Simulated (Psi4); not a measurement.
# AsH3 (arsine) at MP2/cc-pVTZ (density fitting for correlation, ints tolerance 1e-08, sweep point 4)

Aim: the vertical ionisation energy of AsH3 (arsine) at MP2/cc-pVTZ (density fitting for correlation, ints tolerance 1e-08, sweep point 4), from 2 runs. 

The results are computed with Psi4 1.11.

4 further runs of the same task are left out: 4 set aside as unsound or not needed.

## 1. The structure to begin with

AsH3 has 4 atoms, charge 0, and is taken as a singlet. SMILES: `[AsH3]`. The coordinates come from a PBE0-D4/def2-TZVP relaxation.

Bond lengths: As1–H2 1.522 Å, As1–H3 1.522 Å, As1–H4 1.522 Å. Angles: H2–As1–H3 92.0°, H2–As1–H4 92.0°, H3–As1–H4 92.0°.

## 2. The energy at MP2/cc-pVTZ (density fitting for correlation, ints tolerance 1e-08, sweep point 4)

The input, input.dat:

```
memory 1600 mb

molecule {
  0 1
  As    -0.215800     0.487600    -0.346000
  H      0.349900     0.630300     1.059400
  H     -1.068000    -0.705500     0.061100
  H      0.933900    -0.412500    -0.774500
  symmetry c1
}

set {
  puream          true
  scf_type        direct
  num_frozen_docc 9
  ints_tolerance  1e-08
  maxiter         60
}

result, w = energy("mp2/cc-pVTZ", return_wfn=True)
```

Launch:

```bash
psi4 input.dat output.dat -n 1
```

output.dat:

```text
[...]
  Running in c1 symmetry.
[...]
  Nuclear repulsion =   35.153177936618192
[...]
  Multiplicity = 1
[...]
  Nalpha       = 18
  Nbeta        = 18
[...]
    Number of basis functions: 85
[...]
   @DF-RHF iter   1: -2235.12868023803685   -2.94741e+00   2.13090e-02 DIIS/ADIIS
[...]
   @RHF iter  15: -2235.97338561415427   -2.72848e-12   5.01999e-09 DIIS
[...]
    Orbital Energies [Eh]
    ---------------------
    Doubly Occupied:
       1A   -432.571805     2A    -56.296153     3A    -50.140825
       4A    -50.140825     5A    -50.140171     6A     -8.018915
       7A     -5.873308     8A     -5.873308     9A     -5.869756
      10A     -2.107643    11A     -2.107643    12A     -2.103238
      13A     -2.103238    14A     -2.100361    15A     -0.830167
      16A     -0.494782    17A     -0.494777    18A     -0.381575
[...]
  @RHF Final Energy: -2235.97338561415427
   => Energetics <=
    Nuclear Repulsion Energy =             35.1531779366181922
    One-Electron Energy =               -3186.9561486342331591
    Two-Electron Energy =                 915.8295850834605289
    Total Energy =                      -2235.9733856141542674
[...]
 Multipole Moments:
 ------------------------------------------------------------------------------------
     Multipole            Electronic (a.u.)      Nuclear  (a.u.)        Total (a.u.)
 ------------------------------------------------------------------------------------
 L = 1.  Multiply by 2.5417464519 to convert [e a0] to [Debye]
 Dipole X            :         -0.8252874            0.8719188            0.0466314
 Dipole Y            :          1.8647799           -1.9702011           -0.1054212
 Dipole Z            :         -1.3231785            1.3979791            0.0748006
 Magnitude           :                                                    0.1374163
[...]
```

Run time: 1.7 min. Hardware: 1 thread of AMD EPYC, shared host; peak memory 0.62 GiB.

## 3. The doublet cation

The input, job.in:

```
memory 1600 MB

molecule m {
  1 2
  As    -0.215800     0.487600    -0.346000
  H      0.349900     0.630300     1.059400
  H     -1.068000    -0.705500     0.061100
  H      0.933900    -0.412500    -0.774500
  symmetry c1
}

set {
  basis           cc-pVTZ
  reference       uhf
  puream          true
  scf_type        direct
  num_frozen_docc 9
  ints_tolerance  1e-08
  maxiter         150
}

E, wfn = energy("mp2", return_wfn=True)
print_variables()
```

Launch:

```bash
psi4 job.in job.out -n 1
```

job.out:

```text
[...]
  Running in c1 symmetry.
[...]
  Nuclear repulsion =   35.153177936618192
[...]
  Multiplicity = 2
[...]
  Nalpha       = 18
  Nbeta        = 17
[...]
    Number of basis functions: 85
[...]
   @DF-UHF iter   1: -2235.01119133441489   -2.82992e+00   1.95436e-02 DIIS/ADIIS
[...]
   @UHF iter  18: -2235.62737434342807    4.54747e-13   6.57156e-09 DIIS
[...]
   @S^2 Observed:                7.551003914E-01
[...]
    Orbital Energies [Eh]
    ---------------------
    Alpha Occupied:
       1A   -432.909483     2A    -56.631605     3A    -50.478642
       4A    -50.475582     5A    -50.475582     6A     -8.356590
       7A     -6.215920     8A     -6.206593     9A     -6.206593
      10A     -2.442536    11A     -2.442536    12A     -2.442530
      13A     -2.436995    14A     -2.436995    15A     -1.150153
      16A     -0.780522    17A     -0.780517    18A     -0.745589
    Alpha Virtual:
      19A     -0.127102    20A     -0.127099    21A     -0.078649
      22A      0.061665    23A      0.066828    24A      0.066829
      25A      0.102778    26A      0.118150    27A      0.118150
[...]
  @UHF Final Energy: -2235.62737434342807
   => Energetics <=
    Nuclear Repulsion Energy =             35.1531779366181922
    One-Electron Energy =               -3175.2465806305854130
    Two-Electron Energy =                 904.4660283505392044
    Total Energy =                      -2235.6273743434280732
  UHF NO Occupations:
  HONO-2 :   16  A 1.9996938
  HONO-1 :   17  A 1.9981274
[...]
 Multipole Moments:
 ------------------------------------------------------------------------------------
     Multipole            Electronic (a.u.)      Nuclear  (a.u.)        Total (a.u.)
 ------------------------------------------------------------------------------------
 L = 1.  Multiply by 2.5417464519 to convert [e a0] to [Debye]
 Dipole X            :         -0.8181651            0.8719188            0.0537537
 Dipole Y            :          1.8487437           -1.9702011           -0.1214574
 Dipole Z            :         -1.3118054            1.3979791            0.0861738
 Magnitude           :                                                    0.1583265
[...]
```

Wall time 2.1 min (1 thread of AMD EPYC, shared host); peak memory 0.62 GiB.

## 4. Summary of results

Level: MP2/cc-pVTZ (density fitting for correlation, ints tolerance 1e-08, sweep point 4), 9 core orbitals frozen.

| quantity | value |
| --- | --- |
| singlet AsH3: total energy | -2236.20508 Eh |
| singlet AsH3: HOMO energy (Hartree–Fock orbitals) | -10.38 eV |
| singlet AsH3: LUMO energy (Hartree–Fock orbitals) | 3.57 eV |
| singlet AsH3: HOMO–LUMO gap (Hartree–Fock orbitals) | 13.96 eV |
| singlet AsH3: correlation energy (9 core orbitals frozen) | -231.7 mEh |
| doublet cation: total energy | -2235.82459 Eh |
| doublet cation: HOMO energy (Hartree–Fock orbitals) (highest over α and β) | -20.29 eV |
| doublet cation: LUMO energy (Hartree–Fock orbitals) (lowest over α and β) | -8.56 eV |
| doublet cation: correlation energy (9 core orbitals frozen) | -197.2 mEh |
| doublet cation: ⟨S²⟩ of the reference determinant | 0.755 |
| vertical ionisation energy (to the doublet cation) | 10.354 eV |

**Reading.** Removing an electron at fixed nuclei costs 10.35 eV (239 kcal/mol).
